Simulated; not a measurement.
# TiB4: from a guess to a relaxed structure, part 2 of 2

The task: take a trial cell of TiB4 to zero force and stress.

DFT PBE, scalar-relativistic, plane waves, PAW. Earlier steps stand in the parts before.

## (4) Spin check on a coarse mesh

The input, input.yaml:

```yaml
crystal:
  lattice:
    - [-2.4595145416, 2.4595145416, 2.4595145416]
    - [2.4595145416, -2.4595145416, 2.4595145416]
    - [2.4595145416, 2.4595145416, -2.4595145416]
  atoms:
    - { symbol: Ti, position: [0.0, 0.0, 0.0], spin: 1.0 }
    - { symbol: B, position: [0.5, 0.5, 0.5] }
    - { symbol: B, position: [0.5, 0.0, 0.0] }
    - { symbol: B, position: [0.0, 0.0, 0.5] }
    - { symbol: B, position: [0.0, 0.5, 0.0] }
basis:
  ecutwfc: 420
kpoints:
  mp_grid: { grid: [6, 6, 6] }
hamiltonian:
  xc: pbe
scf:
  occupations: { method: gaussian, width: 0.1 }
  lower_state_search: "off"
output:
  forces: true
  stress: true
  eigenvalues: true
  populations: true
magnetization:
  spin_polarized: true
```

On the command line:

```bash
$ dft run input.yaml --threads 1 --pin off --max-ram 2560MiB --backend cpu --events-out ev --progress --plain --runs-dir out
```

The program printed, shortened:

```text
[...]
SCF converged after 16 iterations
Magnetization: 0.0000 μB (12.0000 up, 12.0000 down)
Absolute magnetization: 0.0000 μB (∫|ρ↑−ρ↓|, with the PAW one-centre terms)
Spin contamination: 0.0000 ħ² per cell (⟨S²⟩ above its minimum at these occupations)
Per-site moments (μB) at R_I (Å): [(1.3076745017680185e-6, 0.8786258555261708), (6.306265419953223e-7, 0.8786258555261708), (6.306265418985802e-7, 0.8786258555261708), (6.306265418317105e-7, 0.8786258555261708), (6.306265417690939e-7, 0.8786258555261708)]
Free energy (F): -3115.682733 eV
[...]
E sigma→0 (E₀):  -3115.672525 eV
Entropy (-TS):   -0.020415 eV (-4.083 meV/atom)
Fermi energy:    6.467849 eV
[...]
--- Forces (eV/Å), atoms counted from 1 ---
  atom   1  Ti    -0.00000000     0.00000000    -0.00000000
  atom   2  B      0.00000000     0.00000000     0.00000000
  atom   3  B      0.00000000    -0.00000000    -0.00000000
  atom   4  B      0.00000000     0.00000000    -0.00000000
  atom   5  B      0.00000000    -0.00000000     0.00000000
[...]
--- Stress (GPa, compression-positive) ---
        0.217496       0.000000       0.000000
        0.000000       0.217496       0.000000
       -0.000000      -0.000000       0.217496
  P = ⅓ Tr σ = 0.2175 GPa (2.175 kbar)
--- Band table (eV; the first three rows and the last of 32) ---
  k-point 0 ↑: bands = ["-47.9090", "-24.3569", "-24.3569", "-24.3569", "-3.0722", "3.5661", "3.5661", "3.5661", "6.2008", "6.2008", "6.2008", "6.2938", "6.2938", "6.2938", "8.7688", "8.7688", "13.5476", "13.5476"]
[...]
--- Löwdin populations: 5 sites ---
  site symbol       q [e]    m [muB]
     0     Ti     11.3885     0.0000
     1      B      3.1385     0.0000
     2      B      3.1385     0.0000
     3      B      3.1385     0.0000
     4      B      3.1385     0.0000
  spilling = 0.002393 (of n_electrons = 24.000000)
```

Wall time 4.2 s (1 thread of Arm Neoverse V1, shared host); peak memory 0.32 GiB.

Site by site:

```csv
atom,Löwdin electrons
Ti1,11.39
B2,3.14
B3,3.14
B4,3.14
B5,3.14
```

The same cell is solved with trial moments on Ti. The largest site moment that stays is 0.00 μB and the cell's total 0.00 μB. The workflow keeps spin only above 0.25 μB on a site, so the next run goes without spin.

## (5) Final relaxation

The end of the coarse run is made exact in the group found at a tolerance of 0.06 Å and reduced to its primitive cell.

The input, input.yaml:

```yaml
crystal:
  lattice:
    - [-2.4595145416, 2.4595145416, 2.4595145416]
    - [2.4595145416, -2.4595145416, 2.4595145416]
    - [2.4595145416, 2.4595145416, -2.4595145416]
  atoms:
    - { symbol: Ti, position: [0.0, 0.0, 0.0] }
    - { symbol: B, position: [0.5, 0.5, 0.5] }
    - { symbol: B, position: [0.5, 0.0, 0.0] }
    - { symbol: B, position: [0.0, 0.0, 0.5] }
    - { symbol: B, position: [0.0, 0.5, 0.0] }
basis:
  ecutwfc: 420
kpoints:
  mp_grid: { grid: [12, 12, 12] }
hamiltonian:
  xc: pbe
scf:
  occupations: { method: gaussian, width: 0.1 }
output:
  forces: true
  stress: true
  eigenvalues: true
relax:
  adjacent_minimum: "off"
  f_tol: 0.01
  max_steps: 80
  cell: { stress_tol: 0.05 }
```

On the command line:

```bash
$ dft run input.yaml --threads 1 --pin off --max-ram 2560MiB --backend cpu --events-out ev --progress --plain --runs-dir out
```

The program printed:

```text
Warning: RAYON_NUM_THREADS=1 ignored (pool sized by the plan → 1); use --threads N
[... 9 set-up lines as earlier in the session ...]
Crystal: 5 atoms, lattice volume = 59.512 Å³
Basis set: ecut = 420 eV, 1157 PW (Γ), exchange–correlation on 60×60×60 points (8 copies of the dense FFT grid, shifted against one another)
Bands: 17, of which v1, the nominal top of the filled ones, is band 12 counted from 1 (11 counted from 0)
Symmetry: 48 space group operations
Space group: Im-3m (ITA 229), of the structure as read, at distance tolerance 3.9e-5 Å
k-points: 72 of 1728
[... 8 set-up lines as earlier in the session ...]
SCF iter   1: F=—  HF=-3115.662008 eV  |F-HF|=—  |Δ(HF+E_count)|=         —  Δρ=7.59e-3  dr2=2.33e-2  ethr=1.77e-3  ⟨swp⟩=4.2  Hψ=5381  notcnv=0
preconditioner: auto → Kerker (q_TF=auto, 2.345 Å⁻¹)  [metal: Δε(μ)=0.015 eV  Ē_g=6.292 eV  σ=0.100 eV  W_gap=0.09  n_scr=12 (ndim 8)  ℏωp=19.3 eV  f_vac=0.000  D(μ)=2.66/eV (n_scr^D=18)]
SCF iter   2: F=—  HF=-3115.658422 eV  |F-HF|=—  |Δ(HF+E_count)|=   3.59e-3  Δρ=4.00e-3  dr2=8.56e-3  ethr=9.70e-5  ⟨swp⟩=2.2  Hψ=2098  notcnv=0  defer=11
SCF iter   3: F=—  HF=-3115.656737 eV  |F-HF|=—  |Δ(HF+E_count)|=   1.68e-3  Δρ=1.76e-3  dr2=1.78e-3  ethr=3.57e-5  ⟨swp⟩=2.7  Hψ=1784  notcnv=0  defer=11
SCF iter   4: F=—  HF=-3115.656274 eV  |F-HF|=—  |Δ(HF+E_count)|=   4.63e-4  Δρ=3.39e-4  dr2=6.65e-5  ethr=7.41e-6  ⟨swp⟩=2.9  Hψ=2130  notcnv=0  defer=11
SCF iter   5: F=—  HF=-3115.656314 eV  |F-HF|=—  |Δ(HF+E_count)|=   4.05e-5  Δρ=8.53e-5  dr2=4.48e-6  ethr=2.77e-7  ⟨swp⟩=2.6  Hψ=1781  notcnv=0  defer=11
SCF iter   6: F=-3115.656317 eV  HF=-3115.656316 eV  |F-HF|=6.72e-8  |Δ(HF+E_count)|=   1.99e-6  Δρ=1.40e-5  dr2=9.45e-8  ethr=4.17e-10  ⟨swp⟩=4.6  Hψ=5497  notcnv=0
SCF 1 converged in 6 iterations: F = -3115.656317 eV  dr2 = 9.45e-8
relax step   1: F+E_penalty+E_count = -3115.65631654 eV  Δ(F+E_penalty+E_count) = +0.000e0 eV  max|allowed force component| = 2.117e-30 eV/Å  Δτ_max = 0.0000 Å  P = +0.582 GPa  Ω = 59.512 Å³  (6 SCF iters, dr2 threshold 1.00e-7 eV, accepted)
Crystal: 5 atoms, lattice volume = 59.722 Å³
[... 2 set-up lines as earlier in the session ...]
iter 1 solved again at ethr=8.24e-7 eV; its pass at ethr=3.10e-3 eV (dr2=1.98e-4 eV) is discarded
SCF iter   1: F=—  HF=-3115.656669 eV  |F-HF|=—  |Δ(HF+E_count)|=         —  Δρ=4.01e-4  dr2=1.79e-4  ethr=8.24e-7  ⟨swp⟩=1.0  Hψ=6164  notcnv=0
preconditioner: auto → Kerker (q_TF=auto, 2.344 Å⁻¹)  [metal: Δε(μ)=0.018 eV  Ē_g=6.267 eV  σ=0.100 eV  W_gap=0.10  n_scr=12 (ndim 8)  ℏωp=19.2 eV  f_vac=0.000  D(μ)=2.72/eV (n_scr^D=18)]
SCF iter   2: F=—  HF=-3115.656652 eV  |F-HF|=—  |Δ(HF+E_count)|=   1.66e-5  Δρ=1.59e-4  dr2=1.90e-5  ethr=7.48e-7  ⟨swp⟩=2.2  Hψ=1683  notcnv=0
SCF iter   3: F=—  HF=-3115.656649 eV  |F-HF|=—  |Δ(HF+E_count)|=   3.72e-6  Δρ=9.21e-5  dr2=9.71e-6  ethr=7.90e-8  ⟨swp⟩=2.3  Hψ=1667  notcnv=0
SCF iter   4: F=-3115.656647 eV  HF=-3115.656647 eV  |F-HF|=1.51e-7  |Δ(HF+E_count)|=   1.77e-6  Δρ=2.34e-5  dr2=2.92e-7  ethr=2.08e-9  ⟨swp⟩=3.0  Hψ=4530  notcnv=0
SCF 2 converged in 4 iterations: F = -3115.656647 eV  dr2 = 2.92e-7
relax step   2: F+E_penalty+E_count = -3115.65664690 eV  Δ(F+E_penalty+E_count) = -3.304e-4 eV  max|allowed force component| = 2.886e-30 eV/Å  Δτ_max = 0.0000 Å  P = +0.172 GPa  Ω = 59.722 Å³  energy of the carried Pulay correction = -1.628e-4 eV  (4 SCF iters, dr2 threshold 5.00e-7 eV, accepted)
Crystal: 5 atoms, lattice volume = 59.811 Å³
iter 1 solved again at ethr=1.44e-7 eV; its pass at ethr=3.10e-3 eV (dr2=3.45e-5 eV) is discarded
SCF iter   1: F=—  HF=-3115.656621 eV  |F-HF|=—  |Δ(HF+E_count)|=         —  Δρ=1.64e-4  dr2=3.14e-5  ethr=1.44e-7  ⟨swp⟩=1.1  Hψ=6176  notcnv=0
preconditioner: auto → Kerker (q_TF=auto, 2.343 Å⁻¹)  [metal: Δε(μ)=0.018 eV  Ē_g=6.261 eV  σ=0.100 eV  W_gap=0.10  n_scr=12 (ndim 8)  ℏωp=19.2 eV  f_vac=0.000  D(μ)=2.71/eV (n_scr^D=18)]
SCF iter   2: F=—  HF=-3115.656627 eV  |F-HF|=—  |Δ(HF+E_count)|=   6.41e-6  Δρ=7.27e-5  dr2=4.32e-6  ethr=1.31e-7  ⟨swp⟩=2.2  Hψ=1678  notcnv=0
SCF iter   3: F=—  HF=-3115.656627 eV  |F-HF|=—  |Δ(HF+E_count)|=   4.72e-7  Δρ=4.40e-5  dr2=2.22e-6  ethr=1.80e-8  ⟨swp⟩=2.0  Hψ=1468  notcnv=0
SCF iter   4: F=-3115.656627 eV  HF=-3115.656627 eV  |F-HF|=2.90e-8  |Δ(HF+E_count)|=   6.07e-8  Δρ=1.08e-5  dr2=6.15e-8  ethr=3.08e-10  ⟨swp⟩=3.1  Hψ=4504  notcnv=0
SCF 3 converged in 4 iterations: F = -3115.656627 eV  dr2 = 6.15e-8
relax step   3: F+E_penalty+E_count = -3115.65662657 eV  Δ(F+E_penalty+E_count) = +2.033e-5 eV  max|allowed force component| = 2.564e-30 eV/Å  Δτ_max = 0.0000 Å  P = +0.002 GPa  Ω = 59.811 Å³  energy of the carried Pulay correction = -2.313e-4 eV  (4 SCF iters, dr2 threshold 7.40e-8 eV, accepted)
[... 1 set-up line as earlier in the session ...]
iter 1 solved again at ethr=4.62e-8 eV; its pass at ethr=3.10e-3 eV (dr2=1.11e-5 eV) is discarded
SCF iter   1: F=—  HF=-3115.656833 eV  |F-HF|=—  |Δ(HF+E_count)|=         —  Δρ=1.29e-5  dr2=6.43e-8  ethr=4.62e-8  ⟨swp⟩=3.1  Hψ=8575  notcnv=0
SCF iter   2: F=—  HF=-3115.656844 eV  |F-HF|=—  |Δ(HF+E_count)|=   1.10e-5  Δρ=7.34e-6  dr2=1.98e-8  ethr=2.68e-10  ⟨swp⟩=2.5  Hψ=1952  notcnv=0
SCF iter   3: F=—  HF=-3115.656844 eV  |F-HF|=—  |Δ(HF+E_count)|=   3.29e-8  Δρ=3.10e-6  dr2=6.07e-9  ethr=8.24e-11  ⟨swp⟩=2.1  Hψ=1847  notcnv=0
SCF iter   4: F=—  HF=-3115.656844 eV  |F-HF|=—  |Δ(HF+E_count)|=   2.81e-9  Δρ=1.08e-6  dr2=1.20e-9  ethr=2.53e-11  ⟨swp⟩=2.0  Hψ=1818  notcnv=0
SCF iter   5: F=-3115.656844 eV  HF=-3115.656844 eV  |F-HF|=3.18e-12  |Δ(HF+E_count)|=  3.31e-10  Δρ=1.24e-7  dr2=5.19e-12  ethr=1.00e-12  ⟨swp⟩=3.1  Hψ=4699  notcnv=0
SCF 4 converged in 5 iterations: F = -3115.656844 eV  dr2 = 5.19e-12
relax step   4: F+E_penalty+E_count = -3115.65684368 eV  Δ(F+E_penalty+E_count) = -2.171e-4 eV  max|allowed force component| = 2.189e-30 eV/Å  Δτ_max = 0.0000 Å  P = +0.005 GPa  Ω = 59.811 Å³  stress off target by 4.98e-3 GPa  SCF on the basis re-selected at this cell (its energy is not comparable with the rows above)  (5 SCF iters)
basis re-selected at this cell: Δ(F+E_penalty+E_count) = -2.171e-4 eV, ΔP = +0.003 GPa vs the last step (what re-selecting the basis moved, of the pressure what is left beyond the Pulay correction that the steps carried, after the strain that the cell walked since its last selection, with what the two solves' SCF thresholds leave and, on support functions, any second-order correction that the steps lacked; it is no measure of the basis error at this ecutwfc). This SCF's stress stands 4.98e-3 GPa from its target on what of the cell is left free (relax.cell.stress_tol is 5.00e-2 GPa) and its largest allowed force component is 2.19e-30 eV/Å (relax.f_tol is 1.00e-2 eV/Å): within both
SCF converged after 5 iterations
Free energy (F): -3115.656844 eV
Harris-Foulkes:  -3115.656844 eV  (|F-HF|=3.18e-12)
Internal energy: -3115.643291 eV  (E = F + TS)
E sigma→0 (E₀):  -3115.650067 eV
Entropy (-TS):   -0.013553 eV (-2.711 meV/atom)
Fermi energy:    6.518600 eV
--- Per-component energies (eV) ---
  E_band       = -188.221676
  E_kinetic    = 440.531087
  E_local      = -1364.406608  (includes V_loc(G=0)·N_el)
  E_nonlocal   = 60.145266
  E_hartree    = 560.553983
  E_xc         = -217.302570
  E_vxc        = -263.201843  (∫ρ·V_xc dr)
  E_paw        = -1362.157586  (= ΣΔE_a)
  E_vpaw       = -182.397678  (= ΣTr[D̂ρ^β])
  E_aug_tail   = 0.000102  (compensation charges beyond the density's cutoff)
  E_ewald      = -1233.006965
  E_smearing   = -0.013553  (= −TS)
  E_closure    = 0.000000  (closes the sum)
  Σ components = -3115.656844   (vs F -3115.656844, Δ=0.00e0)
--- Forces (eV/Å), atoms counted from 1 ---
  atom   1  Ti    -0.00000000     0.00000000    -0.00000000
  atom   2  B     -0.00000000     0.00000000     0.00000000
  atom   3  B      0.00000000    -0.00000000    -0.00000000
  atom   4  B      0.00000000     0.00000000     0.00000000
  atom   5  B      0.00000000    -0.00000000     0.00000000
  max |Σ_I F_I| component: 3.94e-31 eV/Å
--- Stress (GPa, compression-positive) ---
        0.004984      -0.000000      -0.000000
       -0.000000       0.004984      -0.000000
       -0.000000      -0.000000       0.004984
  P = ⅓ Tr σ = 0.0050 GPa (0.050 kbar)
--- Band table (eV; the first three rows and the last of 72) ---
  k-point 0: bands = ["-47.9575", "-24.4015", "-24.4015", "-24.4015", "-3.0975", "3.5215", "3.5215", "3.5215", "6.1572", "6.1572", "6.1572", "6.2438", "6.2438", "6.2438", "8.7317", "8.7317", "13.4681"]
  k-point 1: bands = ["-47.9576", "-24.4017", "-24.4014", "-24.4014", "-3.0198", "3.3193", "3.3629", "3.5311", "6.0517", "6.1092", "6.1639", "6.2397", "6.2592", "6.4326", "8.8041", "8.9731", "13.0668"]
  k-point 2: bands = ["-47.9576", "-24.4023", "-24.4013", "-24.4011", "-2.7887", "2.7792", "3.0247", "3.5601", "5.6107", "5.9628", "6.2051", "6.2188", "6.3433", "7.1175", "8.9550", "9.5259", "12.5483"]
  k-point 71: bands = ["-47.9581", "-24.4007", "-24.4007", "-24.4007", "1.4954", "1.4954", "1.4954", "2.4316", "2.4316", "3.0944", "5.2335", "5.2335", "5.2335", "9.9216", "11.8108", "11.8108", "12.2786"]
--- Relaxed structure (3 steps of the walk, 3 accepted, 1 SCFs on fresh bases) ---
  F+E_penalty+E_count = -3115.65684368 eV   max|allowed force component| = 2.189e-30 eV/Å   (the final SCF, on the basis selected at the relaxed cell)
  cell:  # Å, volume = 59.8107 Å³
    - [-2.463615398416298, 2.463615398416298, 2.463615398416298]
    - [2.463615398416298, -2.463615398416298, 2.463615398416298]
    - [2.463615398416298, 2.463615398416298, -2.463615398416298]
  atoms:
    - { symbol: Ti, position: [-5.607800570542671e-38, 1.6568501685319967e-37, 1.784300181097027e-38] }
    - { symbol: B, position: [0.5, 0.5, 0.5] }
    - { symbol: B, position: [0.5, 0.0, 0.0] }
    - { symbol: B, position: [0.0, 0.0, 0.5] }
    - { symbol: B, position: [0.0, 0.5, 0.0] }
```

Run time: 17 s. Hardware: 1 thread of Arm Neoverse V1, shared host; peak memory 0.37 GiB.

Step by step:

```
step  energy from step 1 (eV/cell)  largest force component (eV/Å)  pressure (GPa)  volume (Å³)
   1                        0.0000                          0.0000            0.58        59.51
   2                       -0.0003                          0.0000            0.17        59.72
   3                       -0.0003                          0.0000            0.00        59.81
   4                       -0.0005                          0.0000            0.00        59.81
```

Step 1 is the start. Step 4 repeats the geometry before it on a plane-wave basis chosen anew for that cell, so its energy need not be comparable with the rows above.

Lengths and angles in the start's conventional setting:

|  | before | after | change |
| --- | --- | --- | --- |
| a (Å) | 4.919 | 4.927 | +0.2 % |
| b (Å) | 4.919 | 4.927 | +0.2 % |
| c (Å) | 4.919 | 4.927 | +0.2 % |
| volume (Å³/atom) | 11.90 | 11.96 | +0.5 % |
| shortest distance (Å) | 2.130 | 2.134 | +0.2 % |
| space group (0.01 Å) | Im-3m | Im-3m | same |

The run keeps the 48 symmetry operations of the start, so it could not have lowered the symmetry.

## (6) Changing settings: basis.precision f64, hubbard.sites [{species: Ti, l: d, u_eff: 2.0}], hubbard.double_counting amf, eigensolver.kind davidson

The input, input.yaml:

```yaml
crystal:
  lattice:
    - [-2.4636153984, 2.4636153984, 2.4636153984]
    - [2.4636153984, -2.4636153984, 2.4636153984]
    - [2.4636153984, 2.4636153984, -2.4636153984]
  atoms:
    - { symbol: Ti, position: [0.0, 0.0, 0.0] }
    - { symbol: B, position: [0.5, 0.5, 0.5] }
    - { symbol: B, position: [0.5, 0.0, 0.0] }
    - { symbol: B, position: [0.0, 0.0, 0.5] }
    - { symbol: B, position: [0.0, 0.5, 0.0] }
basis:
  ecutwfc: 420
  precision: f64
kpoints:
  mp_grid: { grid: [12, 12, 12] }
hamiltonian:
  xc: pbe
  hubbard: { sites: [{ species: Ti, l: d, u_eff: 2.0 }], double_counting: amf }
scf:
  occupations: { method: gaussian, width: 0.1 }
  eigensolver: { kind: davidson }
output:
  forces: true
  eigenvalues: true
  stress: true
```

On the command line:

```bash
$ dft run input.yaml --threads 1 --pin off --max-ram 2560MiB --backend cpu --events-out ev --progress --plain --runs-dir out
```

The program printed, shortened:

```text
Warning: RAYON_NUM_THREADS=1 ignored (pool sized by the plan → 1); use --threads N
Ti: projections on atomic orbitals take those of the free atom [Ne] 3s2 3p6 3d2 4s2, of charge +0.00 (hamiltonian.pseudopotentials.projection_atoms); the dataset's partial waves leave at most 4.1e-7 of an orbital's norm unspanned inside its sphere
B: projections on atomic orbitals take those of the free atom [He] 2s2 2p1, of charge +0.00 (hamiltonian.pseudopotentials.projection_atoms); the dataset's partial waves leave at most 3.0e-9 of an orbital's norm unspanned inside its sphere
[...]
[... 4 set-up lines as earlier in the session ...]
[...]
Free energy (F): -3115.851184 eV
[...]
E sigma→0 (E₀):  -3115.845545 eV
Entropy (-TS):   -0.011278 eV (-2.256 meV/atom)
Fermi energy:    6.568890 eV
[...]
DFT+U double counting: amf (around mean field; hamiltonian.hubbard.double_counting)
--- Forces (eV/Å), atoms counted from 1 ---
  atom   1  Ti    -0.00000000     0.00000000     0.00000000
  atom   2  B      0.00000000     0.00000000     0.00000000
  atom   3  B      0.00000000    -0.00000000    -0.00000000
  atom   4  B      0.00000000     0.00000000    -0.00000000
  atom   5  B      0.00000000    -0.00000000     0.00000000
[...]
--- Stress (GPa, compression-positive) ---
        0.144905       0.000000       0.000000
       -0.000000       0.144905       0.000000
       -0.000000      -0.000000       0.144905
  P = ⅓ Tr σ = 0.1449 GPa (1.449 kbar)
--- Band table (eV; the first three rows and the last of 72) ---
  k-point 0: bands = ["-47.8638", "-24.3131", "-24.3131", "-24.3131", "-3.0953", "3.4399", "3.4399", "3.4399", "6.1520", "6.1520", "6.1520", "6.2563", "6.2563", "6.2563", "9.1282", "9.1282", "13.3852"]
[...]
Occupation matrices written to <dir>
```

It took 8.7 s on 1 thread of Arm Neoverse V1, shared host; peak memory 0.4 GiB.

| run | ending | energy change | pressure (GPa) | gap (eV) | force (eV/Å) | cycles | time |
| --- | --- | --- | --- | --- | --- | --- | --- |
| step 5 | converged | 0 | 0.0 | 0.00 | 0.00 | - | 17 s |
| variant | converged | -38.9 meV/atom (U changed: no physical gain or loss) | 0.1 | 0.00 | 0.00 | 9 | 8.7 s |

Changing the arithmetic precision, Hubbard U and solver moves the energy by -38.9 meV/atom. The U term adds an energy of its own, so the shift says nothing about which run is better.

## (7) Summary of results

The summary covers parts 1 to 2. Changes of volume or cell count from the first structure of part 1.

| quantity | value |
| --- | --- |
| symmetry at the end (tolerance 0.05 Å) | space group Im-3m (No. 229) |
| conventional cell | a = 4.927 Å, b = 4.927 Å, c = 4.927 Å, α = 90.00°, β = 90.00°, γ = 90.00° |
| volume | 11.96 Å³/atom |
| energy over the elements | +1.53 eV/atom |
| gap on the mesh | none (metal) |

What this shows: The symmetry goes from space group I-43m (No. 217) to space group Im-3m (No. 229), and the volume per atom grows by 5.4 % from the first guess. The formation energy is positive, so the separate elements lie lower. No finished test with a distortion of lower symmetry is shown, so the end may be a saddle point. Where forces pass 15 eV/Å atoms stand far too close, the PAW spheres overlap strongly and those numbers are rough. Other magnetic orders were not searched.
